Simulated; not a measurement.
# InPC: the cost of one run

Computed with an electronic-structure code (DFT PBE+D3(BJ), scalar-relativistic, plane waves, PAW, unless a step's input says otherwise).

21 further runs of the same task are left out: 21 set aside as unsound or not needed. Runs told in other sessions of the task aren't counted.

### 1 The starting structure

The structure is monoclinic, space group Cm (No. 8). Conventional cell: a = 7.279 Å, b = 4.203 Å, c = 17.504 Å, α = 90.00°, β = 90.00°, γ = 90.00°. In (site symmetry m) has 2 C at 2.17 Å and 3 P at 2.48 Å in its first shell of neighbours. P (site symmetry m) has 1 C at 1.83 Å and 3 In at 2.48 Å in its first shell of neighbours. C (site symmetry m) is surrounded by 1 P at 1.83 Å and 2 In at 2.17 Å.

Structure file:

```
CELL_PARAMETERS angstrom
4.20279 0.00000 0.00000
-2.10139 3.63972 0.00000
0.00000 0.00000 17.50424
ATOMIC_POSITIONS crystal
In 0.33333 0.66667 0.25732
P 0.66667 0.33333 0.22852
C 0.88889 0.11111 0.27789
```

This is the geometry of the first run shown, built on a cell relaxed beforehand with the same method.

### 2 The scan

Atoms count from 1 in the order of the input.

C is moved along a line over the surface and along the normal, above a rigid substrate.

- position of C3 along the long diagonal of the hexagonal surface cell, from above In1: 9 values from 0.00 to 6.47 Å, periodic
- height of C3 above the plane of In1: 8 values from −0.30 to 3.93 Å

Nothing else is relaxed. Points are written as (first, second).

### 3 The run at (4.04 Å, 0.36 Å)

A dipole layer in the vacuum cancels the field that periodic copies would set up if the slab's two faces differ.

The input, input.yaml:

```yaml
crystal:
  lattice:
    - [4.2027850595, 0.0, 0.0]
    - [-2.1013925297, 3.6397186282, 0.0]
    - [0.0, 0.0, 17.5042367969]
  atoms:
    - { symbol: In, position: [0.3333333333, 0.6666666667, 0.2573226613] }
    - { symbol: P, position: [0.6666666667, 0.3333333333, 0.2285161042] }
    - { symbol: C, position: [0.8888888889, 0.1111111111, 0.2778891107], spin: 2.0 }
basis:
  ecutwfc: 420
kpoints:
  mp_grid: { grid: [9, 9, 1] }
hamiltonian:
  xc: pbe
  pseudopotentials: { kind: paw, paw: { folder: soft_1 } }
  dispersion: d3bj
scf:
  occupations: { method: gaussian, width: 0.05 }
output:
  forces: true
  eigenvalues: true
  populations: true
magnetization:
  spin_polarized: true
efield:
  axis: 3
  dipole_correction: true
  ramp_width: 0.04
```

Launch:

```console
$ dft run input.yaml --threads 1 --pin off --max-ram 3072MiB --backend cpu --events-out ev --progress --plain --runs-dir out
```

What time and memory should one allow on 1 thread of Arm Neoverse V1, shared host?

About 52 s, with a peak of 0.52 GiB.
